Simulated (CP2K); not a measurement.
# C2H5BSSi (SMILES C#CBS[SiH3]): a chain of runs

Wanted: a geometry optimisation (PM6), then vibrational wavenumbers of C2H5BSSi. 

The results are computed with CP2K 2026.2.

3 further runs of the same task are left out: 2 that didn't finish, 1 set aside as unsound or not needed.

## Step 1: The system as given

C2H5BSSi has 10 atoms, charge 0, and is taken as a singlet. SMILES: `C#CBS[SiH3]`. All atoms were displaced at random from a relaxed shape. The run starts from this shape.

Bond lengths: C1–C2 1.210 Å, C2–B3 1.496 Å, B3–S4 1.755 Å, S4–Si5 2.170 Å, C1–H6 1.088 Å, B3–H7 1.127 Å, Si5–H8 1.507 Å, Si5–H9 1.402 Å, Si5–H10 1.426 Å. Some angles: C1–C2–B3 172.9°, C2–B3–S4 114.6°, B3–S4–Si5 107.2°, C2–C1–H6 174.3°, C2–B3–H7 123.1°, S4–B3–H7 122.2°, S4–Si5–H8 103.1°, S4–Si5–H9 103.4°, S4–Si5–H10 107.0°, H8–Si5–H9 115.8°.

## Step 2: A structure relaxation at PM6 (run 1)

Input file mol.inp:

```
&GLOBAL
  PROJECT_NAME mol
  RUN_TYPE GEO_OPT
  PRINT_LEVEL LOW
&END GLOBAL
&MOTION
  &GEO_OPT
    OPTIMIZER BFGS
    MAX_ITER 100
    MAX_FORCE 1.0E-04
    RMS_FORCE 6.7E-05
  &END GEO_OPT
  &PRINT
    &TRAJECTORY
      &EACH
        GEO_OPT 1
      &END EACH
    &END TRAJECTORY
    &FORCES ON
      &EACH
        GEO_OPT 1
      &END EACH
    &END FORCES
    &RESTART OFF
    &END RESTART
    &RESTART_HISTORY OFF
    &END RESTART_HISTORY
  &END PRINT
&END MOTION
&FORCE_EVAL
  METHOD QUICKSTEP
  &DFT
    CHARGE 0
    MULTIPLICITY 1
    &QS
      METHOD PM6
      EPS_DEFAULT 1.0E-10
      &SE
        &COULOMB
          CUTOFF [angstrom] 50
          RC_RANGE [angstrom] 0
        &END COULOMB
        &EXCHANGE
          CUTOFF [angstrom] 50
          RC_RANGE [angstrom] 0
        &END EXCHANGE
      &END SE
    &END QS
    &POISSON
      PERIODIC NONE
      POISSON_SOLVER ANALYTIC
    &END POISSON
    &SCF
      SCF_GUESS ATOMIC
      EPS_SCF 1.0E-07
      MAX_SCF 150
      ADDED_MOS 8
      &DIAGONALIZATION
        ALGORITHM STANDARD
      &END DIAGONALIZATION
      &MIXING
        METHOD DIRECT_P_MIXING
        ALPHA 0.4
      &END MIXING
    &END SCF
    &PRINT
      &MOMENTS
        PERIODIC F
        REFERENCE COM
        MAX_MOMENT 1
      &END MOMENTS
      &MULLIKEN OFF
      &END MULLIKEN
      &HIRSHFELD OFF
      &END HIRSHFELD
    &END PRINT
  &END DFT
  &SUBSYS
    &CELL
      ABC [angstrom] 10.2 12 15.2
      PERIODIC NONE
    &END CELL
    &COORD
      C      0.255639     1.625822     2.939716
      C      0.153376     0.946899     1.943238
      B     -0.127145     0.037161     0.788742
      S      0.312322     0.691109    -0.779999
      Si    -0.016498    -0.876901    -2.242919
      H      0.434149     2.177499     3.860501
      H     -0.622185    -0.969032     0.903114
      H     -0.959018    -1.813794    -1.533240
      H     -0.552674    -0.188965    -3.340769
      H      1.231597    -1.540782    -2.429477
    &END COORD
    &TOPOLOGY
      &CENTER_COORDINATES
      &END CENTER_COORDINATES
    &END TOPOLOGY
  &END SUBSYS
&END FORCE_EVAL
```

Started as:

```console
$ OMP_NUM_THREADS=1 cp2k.psmp -i mol.inp > mol.out 2>&1
```

Standard output:

```text
CP2K| version string:                                       CP2K version 2026.2
 CP2K| Input file name                                                   mol.inp

 GLOBAL| Basis set file name                                           BASIS_SET
 GLOBAL| Potential file name                                           POTENTIAL
 GLOBAL| Coordinate file name                                      __STD_INPUT__
 GLOBAL| Method name                                                        CP2K
 GLOBAL| Project name                                                        mol
 GLOBAL| Run type                                                        GEO_OPT
 GLOBAL| FFT library                                                       FFTW3
 GLOBAL| Diagonalization library                                       ScaLAPACK
 GLOBAL| Global print level                                                  LOW
 GLOBAL| Total number of message passing processes                             1
 GLOBAL| Number of threads for this process                                    1
 GLOBAL| CPU model name                                                  UNKNOWN

 GENERATE|  Preliminary Number of Bonds generated:                             0
 GENERATE|  Achieved consistency in connectivity generation.

                                   2008 - 2015

 SEMIEMPIRICAL|                             Coulomb Integral cutoff/taper values
 SEMIEMPIRICAL| Cutoff [a.u.]                                             94.486
 SEMIEMPIRICAL| Taper  [a.u.]                                             94.486
 SEMIEMPIRICAL| Range  [a.u.]                                              0.000

 SEMIEMPIRICAL|                            Exchange Integral cutoff/taper values
 SEMIEMPIRICAL| Cutoff [a.u.]                                             94.486
 SEMIEMPIRICAL| Taper  [a.u.]                                             94.486
 SEMIEMPIRICAL| Range  [a.u.]                                              0.000

 TOTAL NUMBERS AND MAXIMUM NUMBERS

  Total number of            - Atomic kinds:                                   5
                             - Atoms:                                         10
                             - Shell sets:                                    17
                             - Shells:                                        17
                             - Primitive Cartesian functions:                102
                             - Cartesian basis functions:                     37
                             - Spherical basis functions:                     35

  Maximum angular momentum of the orbital basis functions:                     2

 SCF PARAMETERS         Density guess:                                    ATOMIC
                        --------------------------------------------------------
                        max_scf:                                             150
                        max_scf_history:                                       0
                        max_diis:                                              4
                        --------------------------------------------------------
                        eps_scf:                                        1.00E-07
                        eps_scf_history:                                0.00E+00
                        eps_diis:                                       1.00E-01
                        eps_eigval:                                     1.00E-05
                        --------------------------------------------------------
                        level_shift [a.u.]:                             0.000000
                        added MOs                                         8    0
                        --------------------------------------------------------
                        Mixing method:                           DIRECT_P_MIXING
                        --------------------------------------------------------
                        No outer SCF

 BFGS| Use rational function optimization for step estimation:                NO
 BFGS| Use model Hessian for initial guess:                                  YES
 BFGS| Restart Hessian:                                                       NO
 BFGS| Trust radius:                                                       0.472

 *******************************************************************************
 ***                     STARTING GEOMETRY OPTIMIZATION                      ***
 ***                                   BFGS                                  ***
 *******************************************************************************

 Extrapolation method: initial_guess

 Number of electrons:                                                         26
 Number of occupied orbitals:                                                 13
 Number of molecular orbitals:                                                21

 Number of orbital functions:                                                 35
 Number of independent orbital functions:                                     35

 SCF WAVEFUNCTION OPTIMIZATION

[... 47 lines left out ...]
 SE_DIPOLE| Dipole type                                             non-periodic
[... 68 lines left out ...]
 SE_DIPOLE| Derivative [a.u.]       0.00000000       0.00000000       0.00000000
[... 78 lines left out ...]
  Total energy [eV]:                                         -614.71567816400250
[... 33 lines left out ...]
 OPT| Maximum gradient is converged                                           NO
[... 76 lines left out ...]
 OPT| Convergence limit for maximum step size                       0.0030000000
[... 68 lines left out ...]
 SE_DIPOLE| Dipole type                                             non-periodic
[... 32 lines left out ...]
 OPT| RMS gradient is converged                                               NO
[... 80 lines left out ...]
 OPT| Convergence limit for RMS step size                           0.0015000000
[... 62 lines left out ...]
 SE_DIPOLE| Moment [Debye]          0.47997230       1.56048278       0.57934534
[... 69 lines left out ...]
  *** SCF run converged in    17 steps ***
[... 39 lines left out ...]
 OPT| Convergence limit for maximum gradient                        0.0001000000
[... 70 lines left out ...]
 OPT| Total energy [hartree]                                      -22.5909541166
[... 76 lines left out ...]
  Heat of formation [kcal/mol]:                                27.54021949708109
[... 33 lines left out ...]
 OPT| Convergence limit for RMS gradient                            0.0000670000
[... 80 lines left out ...]
 OPT| Maximum step size is converged                                          NO
[... 69 lines left out ...]
 SE_DIPOLE| Moment [a.u.]           0.18711757       0.60608036       0.22664131
[... 50 lines left out ...]
  Step     Update method      Time    Convergence         Total energy    Change
[... 63 lines left out ...]
 OPT| RMS step size is converged                                              NO
[... 61 lines left out ...]
 SE_DIPOLE| Derivative [a.u.]       0.00000000       0.00000000       0.00000000
[... 75 lines left out ...]
  Total energy [eV]:                                         -614.73851145478977
[... 66 lines left out ...]
 SE_DIPOLE| Moment [a.u.]           0.06559801       0.61634718       0.21622043
[... 50 lines left out ...]
  Step     Update method      Time    Convergence         Total energy    Change
[... 64 lines left out ...]
 OPT| RMS step size is converged                                              NO
[... 62 lines left out ...]
 SE_DIPOLE| Derivative [a.u.]       0.00000000       0.00000000       0.00000000
[... 76 lines left out ...]
  Total energy [eV]:                                         -614.74790657496283
[... 33 lines left out ...]
 OPT| Maximum gradient is converged                                           NO
[... 75 lines left out ...]
 OPT| Convergence limit for maximum step size                       0.0030000000
[... 65 lines left out ...]
 SE_DIPOLE| Dipole type                                             non-periodic
[... 32 lines left out ...]
 OPT| RMS gradient is converged                                               NO
[... 82 lines left out ...]
 OPT| Convergence limit for RMS step size                           0.0015000000
[... 65 lines left out ...]
 SE_DIPOLE| Moment [Debye]          0.12852231       1.56874834       0.55822939
[... 70 lines left out ...]
  *** SCF run converged in    18 steps ***
[... 39 lines left out ...]
 OPT| Convergence limit for maximum gradient                        0.0001000000
[... 65 lines left out ...]
 OPT| Total energy [hartree]                                      -22.5915774873
[... 72 lines left out ...]
  Heat of formation [kcal/mol]:                                27.20408322302773
[... 33 lines left out ...]
 OPT| Convergence limit for RMS gradient                            0.0000670000
[... 73 lines left out ...]
 OPT| Maximum step size is converged                                          NO
[... 64 lines left out ...]
 SE_DIPOLE| Moment [a.u.]           0.03756142       0.61789993       0.21905052
[... 50 lines left out ...]
  Step     Update method      Time    Convergence         Total energy    Change
[... 57 lines left out ...]
 OPT| RMS step size is converged                                             YES
[... 60 lines left out ...]
 SE_DIPOLE| Derivative [a.u.]       0.00000000       0.00000000       0.00000000
[... 1 line left out ...]
 ENERGY| Total FORCE_EVAL ( QS ) energy [hartree]            -22.591581720355116

 OPT| **************************************************************************
 OPT| Step number                                                             50
 OPT| Optimization method                                                   BFGS
 OPT| Total energy [hartree]                                      -22.5915817204
 OPT| Effective energy change [hartree]                            -0.0000001008
 OPT| Predicted energy change [hartree]                            -0.0000000755
 OPT| Scaling factor                                                0.0000000000
 OPT| Step size                                                     0.0017684732
 OPT| Trust radius                                                  0.4724315332
 OPT| Decrease in energy                                                     YES
 OPT| Used time [s]                                                        0.032
 OPT|
 OPT| Maximum step size                                             0.0017684732
 OPT| Convergence limit for maximum step size                       0.0030000000
 OPT| Maximum step size is converged                                         YES
 OPT|
 OPT| RMS step size                                                 0.0005574399
 OPT| Convergence limit for RMS step size                           0.0015000000
 OPT| RMS step size is converged                                             YES
 OPT|
 OPT| Maximum gradient                                              0.0000631497
 OPT| Convergence limit for maximum gradient                        0.0001000000
 OPT| Maximum gradient is converged                                          YES
 OPT|
 OPT| RMS gradient                                                  0.0000264203
 OPT| Convergence limit for RMS gradient                            0.0000670000
 OPT| RMS gradient is converged                                              YES
 OPT| **************************************************************************
 OPT| Estimated peak process memory after this step [MiB]                    139

 *******************************************************************************
 ***                    GEOMETRY OPTIMIZATION COMPLETED                      ***
 *******************************************************************************

 write_final_structure: Optimization converged, writing XYZ file gladly:
  mol-FINAL-1_50.xyz

 write_final_structure: Optimization converged, writing CIF file gladly:
  mol-FINAL-1_50.cif

 write_final_structure: Done!

                    Reevaluating energy at the minimum

 Extrapolation method: ASPC

 Number of electrons:                                                         26
 Number of occupied orbitals:                                                 13
 Number of molecular orbitals:                                                21

 Number of orbital functions:                                                 35
 Number of independent orbital functions:                                     35

 SCF WAVEFUNCTION OPTIMIZATION

  Step     Update method      Time    Convergence         Total energy    Change
  ------------------------------------------------------------------------------
     1 P_Mix/Diag. 0.40E+00    0.0     0.00015478       -22.5915816274 -2.26E+01
     2 P_Mix/Diag. 0.40E+00    0.0     0.00011860       -22.5915816528 -2.53E-08
     3 DIIS/Diag.  0.16E-04    0.0     0.00015574       -22.5915816726 -1.98E-08
     4 DIIS/Diag.  0.60E-05    0.0     0.00000891       -22.5915817198 -4.73E-08
     5 DIIS/Diag.  0.90E-05    0.0     0.00002277       -22.5915817193  5.66E-10
     6 DIIS/Diag.  0.12E-05    0.0     0.00000517       -22.5915817203 -1.03E-09
     7 DIIS/Diag.  0.68E-06    0.0     0.00000344       -22.5915817203 -3.98E-11
     8 DIIS/Diag.  0.34E-06    0.0     0.00000160       -22.5915817204 -9.68E-12
     9 DIIS/Diag.  0.18E-06    0.0     0.00000106       -22.5915817204 -2.14E-12
    10 DIIS/Diag.  0.70E-07    0.0     0.00000024       -22.5915817204 -6.96E-13
    11 DIIS/Diag.  0.60E-07    0.0     0.00000074       -22.5915817204 -8.53E-14
    12 DIIS/Diag.  0.12E-06    0.0     0.00000041       -22.5915817204  2.77E-13
    13 DIIS/Diag.  0.79E-07    0.0     0.00000018       -22.5915817204 -2.13E-13
    14 DIIS/Diag.  0.59E-07    0.0     0.00000003       -22.5915817204 -3.55E-14

  *** SCF run converged in    14 steps ***

  Core-core repulsion energy [eV]:                           1354.88862496725346
  Core Hamiltonian energy [eV]:                              -930.79847133128328
  Two-electron integral energy [eV]:                        -2077.67671151063405
  Electronic energy [eV]:                                   -1969.63682708660031

  Total energy [eV]:                                         -614.74820211934696

  Atomic reference energy [eV]:                               615.92780493156863
  Heat of formation [kcal/mol]:                                27.20228922911138

 SE_DIPOLE| Dipole type                                             non-periodic
 SE_DIPOLE| Moment [a.u.]           0.03809416       0.61811467       0.22036991
 SE_DIPOLE| Moment [Debye]          0.09682569       1.57109064       0.56012439
 SE_DIPOLE| Derivative [a.u.]       0.00000000       0.00000000       0.00000000

 ENERGY| Total FORCE_EVAL ( QS ) energy [hartree]            -22.591581720355244

 MEMORY| Estimated peak process memory [MiB]                                 140

 -------------------------------------------------------------------------------
 -                                                                             -
 -                                T I M I N G                                  -
 -                                                                             -
 -------------------------------------------------------------------------------
 SUBROUTINE                       CALLS  ASD         SELF TIME        TOTAL TIME
                                MAXIMUM       AVERAGE  MAXIMUM  AVERAGE  MAXIMUM
 CP2K                                 1  1.0    0.002    0.002    2.107    2.107
 cp_geo_opt                           1  2.0    0.000    0.000    2.100    2.100
 geoopt_bfgs                          1  3.0    0.011    0.011    2.100    2.100
 cp_eval_at                          52  4.0    0.006    0.006    2.056    2.056
 qs_forces                           51  5.0    0.004    0.004    2.023    2.023
 qs_energies                         52  6.0    0.002    0.002    1.903    1.903
 scf_env_do_scf                      52  7.0    0.002    0.002    1.772    1.772
 scf_env_do_scf_inner_loop         1082  8.0    0.048    0.048    1.771    1.771
 qs_scf_new_mos                    1082  9.0    0.008    0.008    1.197    1.197
 calculate_dm_sparse               1133 10.0    0.004    0.004    0.692    0.692
 cp_dbcsr_plus_fm_fm_t             1133 11.0    0.010    0.010    0.685    0.685
 dbcsr_multiply_generic            1133 12.0    0.029    0.029    0.512    0.512
 rebuild_ks_matrix                 1133  9.9    0.002    0.002    0.496    0.496
 build_se_fock_matrix              1133 10.9    0.009    0.009    0.494    0.494
 qs_ks_update_qs_env               1082  9.0    0.004    0.004    0.446    0.446
 -------------------------------------------------------------------------------

 -------------------------------------------------------------------------------
```

Run time: 2.3 s. Hardware: 1 thread of Arm Neoverse V1, shared host.

The path in brief:

```
step  energy from the first frame kept (eV)  largest force (eV/Å)
   1                                 0.0000                0.6778
   4                                -0.0387                0.1336
   7                                -0.0445                0.0893
  10                                -0.0515                0.0777
  13                                -0.0540                0.0670
  16                                -0.0546                0.0411
  19                                -0.0550                0.0179
  22                                -0.0552                0.0172
  25                                -0.0560                0.0759
  28                                -0.0592                0.1080
  31                                -0.0619                0.1008
  34                                -0.0630                0.0525
  37                                -0.0636                0.0206
  40                                -0.0637                0.0101
  43                                -0.0638                0.0231
  46                                -0.0639                0.0346
  49                                -0.0639                0.0067
  51                                -0.0640                0.0034
```

After the run. Bond lengths: C1–C2 1.207 Å, C2–B3 1.502 Å, B3–S4 1.778 Å, S4–Si5 2.167 Å, C1–H6 1.035 Å, B3–H7 1.184 Å, Si5–H8 1.479 Å, Si5–H9 1.481 Å, Si5–H10 1.478 Å. Some angles: C1–C2–B3 179.6°, C2–B3–S4 112.5°, B3–S4–Si5 109.0°, C2–C1–H6 180.0°, C2–B3–H7 122.6°, S4–B3–H7 124.9°, S4–Si5–H8 110.9°, S4–Si5–H9 104.4°, S4–Si5–H10 110.9°, H8–Si5–H9 110.6°.

(Part 1 of 2 ends here.)
